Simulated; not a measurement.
# NaLaMnMoO6 (P1): relaxation of cell and atoms with PBE

Aim: the relaxation of cell and atoms of NaLaMnMoO6 with PBE.

Everything below comes from runs of the program. Logs are shortened: lines on timing, memory, paths and dates and some standing lists are left out, and cuts for length are marked.

## (1) Starting point

The typed cell holds 10 atoms: a = 5.109 Å, b = 5.694 Å, c = 5.920 Å, α = 117.98°, β = 98.89°, γ = 92.48°.

The cell was built by a generator and needn't be a form met in nature.

## (2) Relaxation of cell and atoms, PBE, collinear spin, ferromagnetic start, target pressure 10 GPa, at which the enthalpy is minimised

The input, input.yaml:

```yaml
crystal:
  lattice:
    - [5.10934, -0.00669, 0.01056]
    - [-0.23945, 5.68925, 0.00703]
    - [-0.92899, -2.82542, 5.11884]
  atoms:
    - { symbol: Na, position: [0.40776, 0.38086, 0.07519] }
    - { symbol: La, position: [0.0369, 0.66325, 0.68598] }
    - { symbol: Mn, position: [0.44271, 0.04268, 0.40638], spin: 4.0 }
    - { symbol: Mo, position: [0.90251, 0.96387, 0.30442], spin: 1.0 }
    - { symbol: O, position: [0.73627, 0.69569, 0.99417] }
    - { symbol: O, position: [0.72288, 0.91846, 0.55299] }
    - { symbol: O, position: [0.70112, 0.27368, 0.37292] }
    - { symbol: O, position: [0.19224, 0.75325, 0.3666] }
    - { symbol: O, position: [0.17926, 0.03365, 0.11672] }
    - { symbol: O, position: [0.20034, 0.27462, 0.63197] }
hamiltonian:
  xc: pbe
  pseudopotentials: { kind: paw }
magnetization:
  spin_polarized: true
kpoints:
  mp_grid: { grid: [4, 4, 4] }
scf:
  occupations: { method: fermi_dirac, width: 0.05 }
output:
  forces: true
  stress: true
  eigenvalues: true
relax:
  f_tol: 0.01
  max_steps: 40
  cell: { stress_tol: 0.05, p_target: 10.0 }
```

Potentials or basis: built-in PAW.

The run is started by

```sh
> dft run input.yaml --threads 8 --pin off --max-ram 20480MiB --backend cpu --events-out ev --progress --plain --runs-dir out
```

Standard output:

```text
Warning: RAYON_NUM_THREADS=8 ignored (pool sized by the plan → 8); use --threads N
Engine: dft, x86_64-unknown-linux-gnu
Pseudopotentials: kind: paw
Pseudopotential: Na, paw, valence charge 9, recommended cutoff 420 eV (normal), Na.paw
Pseudopotential: La, paw, valence charge 11, recommended cutoff 420 eV (normal), La.paw
Pseudopotential: Mn, paw, valence charge 15, recommended cutoff 420 eV (normal), Mn.paw
Pseudopotential: Mo, paw, valence charge 14, recommended cutoff 420 eV (normal), Mo.paw
Pseudopotential: O, paw, valence charge 6, recommended cutoff 420 eV (normal), O.paw
Functional definition: PBE
  parameter kappa = 0.804
  parameter beta = 0.06672455060314922
  exchange = pbe_x(kappa = kappa, mu = beta*pi^2/3)
  correlation = pbe_c(beta = beta)
Crystal: 10 atoms, lattice volume = 148.952 Å³
Basis set: ecut = 420 eV, 2899 PW (Γ), exchange–correlation on 72×80×80 points (8 copies of the dense FFT grid, shifted against one another)
Bands: 55, of which v1, the nominal top of the filled ones, is band 43 counted from 1 (42 counted from 0)
Symmetry: 1 space group operations
Space group: P1 (ITA 1), of the structure as read, at distance tolerance 5.3e-5 Å
Magnetic group: BNS 1.1 (UNI 1), of the structure as read, at distance tolerance 5.3e-5 Å
k-points: 36 of 64 (time reversal used)
Non-local potential: Na, projectors of the file, l = 0: 3, l = 1: 2, l = 2: 1
Non-local potential: La, projectors of the file, l = 0: 3, l = 1: 2, l = 2: 2, l = 3: 3
Non-local potential: Mn, projectors of the file, l = 0: 3, l = 1: 2, l = 2: 3, l = 3: 1
Non-local potential: Mo, projectors of the file, l = 0: 3, l = 1: 2, l = 2: 2, l = 3: 1
Non-local potential: O, projectors of the file, l = 0: 2, l = 1: 2, l = 2: 1
PAW form: soft (Blöchl's): semilocal exchange-correlation on the pseudo side does not see the compensation charge
PAW one-centre angular grid: Na, 110 points (default); XC on 64 Gauss nodes
PAW one-centre angular grid: La, 590 points (default); XC on 64 Gauss nodes
PAW one-centre angular grid: Mn, 590 points (default); XC on 64 Gauss nodes
PAW one-centre angular grid: Mo, 590 points (default); XC on 64 Gauss nodes
PAW one-centre angular grid: O, 110 points (default); XC on 64 Gauss nodes
Initial density: superposition of atomic densities (chi_scale 0.1, normalization cell, long waves kept (reshape's long-wave potential 0.01 eV rms))
Starting moments: Σ|m| = 5 μB on 2 of 10 sites
Initial wavefunctions: pseudopotential atomic-orbital guess
Functional: x = pbe(κ = 0.804, μ = 0.2195149727645171), c = pbe(β = 0.06672455060314922)
SCF iter   1: F=—  HF=-20004.057050 eV  |F-HF|=—  |Δ(HF+E_count)|=         —  Δρ=7.38e-2 (↑7.38e-2 ↓4.53e-2)  dr2=3.36e1  dr2_m=4.70e-1  M=4.449 μB ∫|m|=4.570 μB  β_m=0.30  ethr=3.10e-3  ⟨swp⟩=6.1  Hψ=13501  notcnv=0
Mixer restart at iter 1: flushing history
preconditioner: auto → Kerker (q_TF=auto, 2.485 Å⁻¹)  [metal: Δε(μ)=0.008 eV  Ē_g=9.533 eV  σ=0.050 eV  W_gap=0.04  n_scr=32 (ndim 8)  ℏωp=23.4 eV  f_vac=0.036  D(μ)=5.83/eV (n_scr^D=50)]
spin=Collinear: Kerker preconditioning applied to the charge; magnetization (m = ρ↑ − ρ↓) channel mixes plain (no charge-response kernel on spin).
SCF iter   2: F=—  HF=-20004.278922 eV  |F-HF|=—  |Δ(HF+E_count)|=   2.22e-1  Δρ=3.63e-2 (↑3.63e-2 ↓3.09e-2)  dr2=1.10e1  dr2_m=2.08e-1  M=3.788 μB ∫|m|=4.057 μB  β_m=0.44  ethr=3.10e-3  ⟨swp⟩=3.2  Hψ=9440  notcnv=0
SCF iter   3: F=—  HF=-20003.182766 eV  |F-HF|=—  |Δ(HF+E_count)|=    1.10e0  Δρ=2.24e-2 (↑2.24e-2 ↓1.94e-2)  dr2=1.75e0  dr2_m=3.07e-1  M=3.107 μB ∫|m|=3.820 μB  β_m=0.68  ethr=3.10e-3  ⟨swp⟩=3.2  Hψ=8676  notcnv=0  defer=10
[... 320 lines left out ...]
SCF 18 converged in 8 iterations: F = -20002.640389 eV  dr2 = 1.96e-11
relax step  18: F+E_penalty+E_count = -20002.64038862 eV  Δ(F+E_penalty+E_count) = +2.493e-3 eV  max|allowed force component| = 5.229e-3 eV/Å  Δτ_max = 0.0000 Å  P = +9.961 GPa  Ω = 125.609 Å³  stress off target by 4.72e-2 GPa  SCF on the basis re-selected at this cell (its energy is not comparable with the rows above)  (8 SCF iters)
basis re-selected at this cell: Δ(F+E_penalty+E_count) = +2.493e-3 eV, ΔP = -0.024 GPa vs the last step (what re-selecting the basis moved, of the pressure what is left beyond the Pulay correction that the steps carried, after the strain that the cell walked since its last selection, with what the two solves' SCF thresholds leave and, on support functions, any second-order correction that the steps lacked; it is no measure of the basis error at this ecutwfc). This SCF's stress stands 4.72e-2 GPa from its target on what of the cell is left free (relax.cell.stress_tol is 5.00e-2 GPa) and its largest allowed force component is 5.23e-3 eV/Å (relax.f_tol is 1.00e-2 eV/Å): within both
SCF converged after 8 iterations
Magnetization: 3.0000 μB (44.0000 up, 41.0000 down)
Absolute magnetization: 3.5509 μB (∫|ρ↑−ρ↓|, with the PAW one-centre terms)
Spin contamination: 0.1236 ħ² per cell (⟨S²⟩ above its minimum at these occupations)
Per-site moments (μB) at R_I (Å): [(0.0009256429670043748, 0.9085460717685522), (0.009947023511377573, 0.9638192814052742), (2.4324551322587475, 0.768930829821508), (-0.10155100286394729, 0.7375273599049602), (0.018768162119502635, 0.7375273599049602), (0.03423773934987703, 0.768930829821508), (0.02029882792998122, 0.7792711669474943), (0.01177364208134635, 0.8007609476118026), (0.022709373956873443, 0.803099267240545), (0.1023608461774906, 0.7951346808571901)]
Free energy (F): -20002.640389 eV
Harris-Foulkes:  -20002.640389 eV  (|F-HF|=2.18e-11)
Internal energy: -20002.640384 eV  (E = F + TS)
E sigma→0 (E₀):  -20002.640387 eV
Entropy (-TS):   -0.000004 eV (-0.000 meV/atom)
Fermi energy:    10.875428 eV
--- Per-component energies (eV) ---
  E_band       = -688.711428
  E_kinetic    = 2115.161455
  E_local      = -7992.223176  (includes V_loc(G=0)·N_el)
  E_nonlocal   = 882.632797
  E_hartree    = 3101.400566
  E_xc         = -921.739530
  E_vxc        = -1141.711326  (∫ρ·V_xc dr)
  E_paw        = -11127.133341  (= ΣΔE_a)
  E_vpaw       = -755.386965  (= ΣTr[D̂ρ^β])
  E_aug_tail   = 0.014582  (compensation charges beyond the density's cutoff)
  E_ewald      = -6060.753737
  E_smearing   = -0.000004  (= −TS)
  E_closure    = -0.000000  (closes the sum)
  Σ components = -20002.640389   (vs F -20002.640389, Δ=0.00e0)
--- Forces (eV/Å), atoms counted from 1 ---
  atom   1  Na     0.00026038     0.00039989    -0.00059359
  atom   2  La    -0.00251961     0.00290472    -0.00252890
  atom   3  Mn    -0.00262918    -0.00522919     0.00245877
  atom   4  Mo     0.00483626     0.00211618    -0.00352222
  atom   5  O      0.00065666    -0.00002827     0.00069461
  atom   6  O     -0.00012874    -0.00063223    -0.00014902
  atom   7  O      0.00395273     0.00072618     0.00351066
  atom   8  O     -0.00137868     0.00251224    -0.00101995
  atom   9  O     -0.00456461    -0.00021415    -0.00001322
  atom  10  O      0.00151453    -0.00255583     0.00116191
  max |Σ_I F_I| component: 9.61e-7 eV/Å
--- Stress (GPa, compression-positive) ---
        9.966282      -0.000247      -0.004790
       -0.000247       9.953786       0.003206
       -0.004790       0.003206       9.964025
  P = ⅓ Tr σ = 9.9614 GPa (99.614 kbar)
--- Band table (eV; the first three rows and the last of 72) ---
  k-point 0 ↑: bands = ["-70.8912", "-52.0367", "-40.2009", "-39.8465", "-39.6396", "-39.4577", "-26.6068", "-26.0952", "-26.0621", "-21.2415", "-12.2104", "-12.1626", "-12.1488", "-9.0389", "-8.5648", "-8.3237", "-7.9442", "-7.9014", "-7.5449", "-4.8170", "-4.6726", "-4.4687", "3.5806", "3.8902", "4.3168", "4.4672", "4.5966", "4.8703", "5.4320", "5.6566", "5.9471", "6.0606", "6.3016", "6.5737", "6.7502", "7.0562", "7.3732", "7.4701", "7.7948", "8.0024", "8.7684", "9.2197", "9.5741", "9.9723", "11.5590", "11.8169", "12.4660", "12.8466", "13.6078", "13.6866", "13.7269", "13.7570", "13.7854", "13.8277", "13.9058"]
  k-point 1 ↑: bands = ["-70.8912", "-52.0367", "-40.2009", "-39.8465", "-39.6396", "-39.4577", "-26.6076", "-26.0951", "-26.0623", "-21.2380", "-12.2112", "-12.1641", "-12.1486", "-9.1895", "-8.4499", "-8.3130", "-7.9795", "-7.9208", "-7.5226", "-4.8117", "-4.5395", "-4.4146", "3.5661", "3.8006", "4.1173", "4.3644", "4.6763", "4.9369", "5.3229", "5.6186", "5.9665", "6.0914", "6.2440", "6.6476", "6.6943", "7.0447", "7.3312", "7.5091", "7.6841", "8.1387", "8.7195", "9.2321", "9.4814", "9.9721", "11.5347", "11.8620", "12.4373", "12.7583", "13.6035", "13.6725", "13.7204", "13.7664", "13.7742", "13.8434", "13.9071"]
  k-point 2 ↑: bands = ["-70.8912", "-52.0367", "-40.2009", "-39.8465", "-39.6396", "-39.4577", "-26.6083", "-26.0951", "-26.0625", "-21.2345", "-12.2120", "-12.1657", "-12.1484", "-9.3010", "-8.3660", "-8.2708", "-8.0964", "-7.9055", "-7.4908", "-4.8118", "-4.3959", "-4.3625", "3.4796", "3.7218", "4.0597", "4.2634", "4.5446", "5.1215", "5.2348", "5.7448", "5.8851", "5.9989", "6.3199", "6.6071", "6.7970", "6.9104", "7.1256", "7.5302", "7.8312", "8.1977", "8.7169", "9.2237", "9.3949", "9.9562", "11.5050", "11.9005", "12.4263", "12.6482", "13.6070", "13.6673", "13.7054", "13.7334", "13.7764", "13.8895", "13.9007"]
  k-point 35 ↓: bands = ["-67.7432", "-52.1707", "-40.2000", "-36.8985", "-36.7463", "-36.0891", "-26.6533", "-26.3147", "-26.2462", "-21.2185", "-12.2138", "-12.1609", "-12.1500", "-8.8231", "-8.6101", "-8.3510", "-8.1541", "-7.9071", "-7.4410", "-4.5770", "-4.5040", "-4.0591", "4.0117", "4.0270", "4.2962", "4.9242", "5.0803", "5.2238", "5.4257", "5.5628", "5.6959", "6.0104", "6.5272", "6.5887", "6.8754", "7.1264", "7.5164", "7.7930", "7.8979", "8.1008", "10.3681", "11.5234", "11.7072", "11.8350", "12.0188", "12.2825", "13.1275", "13.3026", "13.6455", "13.7029", "13.7251", "13.8130", "13.8328", "13.8828", "13.9103"]
--- Relaxed structure (16 steps of the walk, 14 accepted, 2 SCFs on fresh bases) ---
  F+E_penalty+E_count = -20002.64038862 eV   max|allowed force component| = 5.229e-3 eV/Å   (the final SCF, on the basis selected at the relaxed cell)
  cell:  # Å, volume = 125.6085 Å³
    - [4.876595038563074, -0.041889138036090796, -0.09795242420438098]
    - [-0.26841499198890245, 5.363817272380384, 0.056849112016030275]
    - [-0.9749847393655507, -2.6157883768887165, 4.798532233851]
  atoms:
    - { symbol: Na, position: [0.4601473629818914, 0.40096177891366513, 0.09692979175740185] }
    - { symbol: La, position: [0.11051688365532518, 0.67350569847345, 0.7040043514390494] }
    - { symbol: Mn, position: [0.4359518132365605, 0.046980181146161926, 0.4189778932222619] }
    - { symbol: Mo, position: [0.8771334032736793, 0.955866316873258, 0.2858760494054016] }
    - { symbol: O, position: [0.6792377015403547, 0.7062726897065574, 0.9429220056814206] }
    - { symbol: O, position: [0.7134306334424962, 0.8797894684651923, 0.5442897057451566] }
    - { symbol: O, position: [0.7114309418446142, 0.3001053875459465, 0.4060690987080073] }
    - { symbol: O, position: [0.16620259138389792, 0.7090362728213042, 0.30017068409517017] }
    - { symbol: O, position: [0.16528481606430928, 0.08969788836315841, 0.13927099855477693] }
    - { symbol: O, position: [0.2026538525768714, 0.23779431769130543, 0.6688294213913538] }
```

Run time: 5.1 min. Hardware: 8 threads of Intel Xeon Platinum 8175M at 2.50GHz (Skylake/Cascade Lake), shared host; peak memory 1.1 GiB.

Results:

```yaml
Free_energy: -20002.6404 eV
Relaxed_volume: 12.56 Å³/atom
Relaxed_cell: a = 4.878 Å, b = 5.371 Å, c = 5.551 Å, α = 116.91°, β = 100.89°, γ = 93.37°
Space_group_after_relaxing_to_0.05_Å: P1 (No. 1)
Energy_change_on_relaxing_the_enthalpy_is_what_falls: +62.5 meV/atom
Ionic_steps: 16
Pressure_after_relaxing: 10.0 GPa
Largest_force_after_relaxing: 0.006 eV/Å
Band_gap_on_the_k_mesh: 1.07 eV, indirect (least direct gap 1.16 eV)
Net_moment: 3.00 μB per cell
Absolute_moment: 3.55 μB per cell
Site_moments: Na +0.00; La +0.01; Mn +2.43; Mo -0.10; O +0.02, +0.03, +0.01, +0.10 μB
```

Forces in eV/Å, atoms in the order of the input:
```
Na   0.000  0.000 -0.001
La  -0.003  0.003 -0.003
Mn  -0.003 -0.005  0.002
Mo   0.005  0.002 -0.004
O    0.001  0.000  0.001
O    0.000 -0.001  0.000
O    0.004  0.001  0.004
O   -0.001  0.003 -0.001
O   -0.005  0.000  0.000
O    0.002 -0.003  0.001
```

Step by step:
```
step  energy change (eV)  largest force (eV/Å)  volume (Å³)
   1              0.0000                0.0037       148.95
   2              0.6591                1.2766       131.91
   3              0.3045                0.4752       134.24
   4              0.3897                0.3392       130.63
   5              0.6215                0.4467       125.81
   6              0.5641                0.1727       126.19
   7              0.5727                0.1494       125.99
   8              0.5520                0.0918       126.31
   9              0.5538                0.0236       126.27
  10              0.5521                0.0119       126.30
  11              0.5834                0.0120       126.30
  12              0.6080                0.0728       125.87
  13              0.6253                0.0332       125.57
  14              0.6217                0.0129       125.63
  15              0.6227                0.0064       125.61
  16              0.6252                0.0063       125.61
```

Final structure:
```yaml
crystal:
  lattice:
    - [4.87660, -0.04189, -0.09795]
    - [-0.26841, 5.36382, 0.05685]
    - [-0.97498, -2.61579, 4.79853]
  atoms:
    - { symbol: Na, position: [0.46015, 0.40096, 0.09693] }
    - { symbol: La, position: [0.11052, 0.67351, 0.70400] }
    - { symbol: Mn, position: [0.43595, 0.04698, 0.41898] }
    - { symbol: Mo, position: [0.87713, 0.95587, 0.28588] }
    - { symbol: O, position: [0.67924, 0.70627, 0.94292] }
    - { symbol: O, position: [0.71343, 0.87979, 0.54429] }
    - { symbol: O, position: [0.71143, 0.30011, 0.40607] }
    - { symbol: O, position: [0.16620, 0.70904, 0.30017] }
    - { symbol: O, position: [0.16528, 0.08970, 0.13927] }
    - { symbol: O, position: [0.20265, 0.23779, 0.66883] }
```

Levels at points of the mesh, in eV from the valence-band top:
Spin up:
```csv
k point,band 42,band 43,band 44,band 45,band 46,band 47
"(0.00, 0.00, 0.00)",-1.15,-0.79,-0.40,1.19,1.45,2.10
"(0.00, 0.00, -0.50)",-1.14,-0.97,-0.41,1.14,1.53,2.06
"(0.00, -0.50, 0.00)",-1.13,-0.92,-0.38,1.27,1.60,1.97
"(0.00, -0.50, -0.50)",-1.13,-1.08,-0.33,1.16,1.42,2.09
"(-0.50, 0.00, 0.00)",-1.08,-1.00,-0.26,1.41,1.55,1.75
"(-0.50, 0.00, -0.50)",-1.01,-0.90,-0.33,1.45,1.48,1.81
"(-0.50, -0.50, 0.00)",-1.00,-0.95,-0.25,1.29,1.60,1.67
"(-0.50, -0.50, -0.50)",-0.98,-0.85,-0.21,1.27,1.42,1.67
```
Spin down:
```csv
k point,band 39,band 40,band 41,band 42,band 43,band 44
"(0.00, 0.00, 0.00)",-2.24,-2.22,-0.36,1.07,1.41,1.43
"(0.00, 0.00, -0.50)",-2.36,-1.94,-0.44,1.12,1.40,1.53
"(0.00, -0.50, 0.00)",-2.50,-1.98,-0.42,1.14,1.46,1.51
"(0.00, -0.50, -0.50)",-2.38,-2.14,-0.35,1.10,1.40,1.55
"(-0.50, 0.00, 0.00)",-2.30,-2.15,-0.11,1.10,1.43,1.51
"(-0.50, 0.00, -0.50)",-2.25,-1.99,-0.15,1.28,1.35,1.65
"(-0.50, -0.50, 0.00)",-2.34,-2.11,-0.05,1.25,1.37,1.53
"(-0.50, -0.50, -0.50)",-2.47,-2.27,0.00,1.16,1.34,1.47
```

Caveat: the volume moved by over 15 %; the plane-wave basis is chosen anew once the cell has moved, so the energies of steps on either side of that aren't comparable; the pressure holds a Pulay correction of +0.6 GPa for the finite cutoff; spin-orbit coupling is left out, which moves the levels of the heavy elements; a cell with one magnetic atom can't hold antiferromagnetic order, which such compounds often take; the starting moments weren't kept.
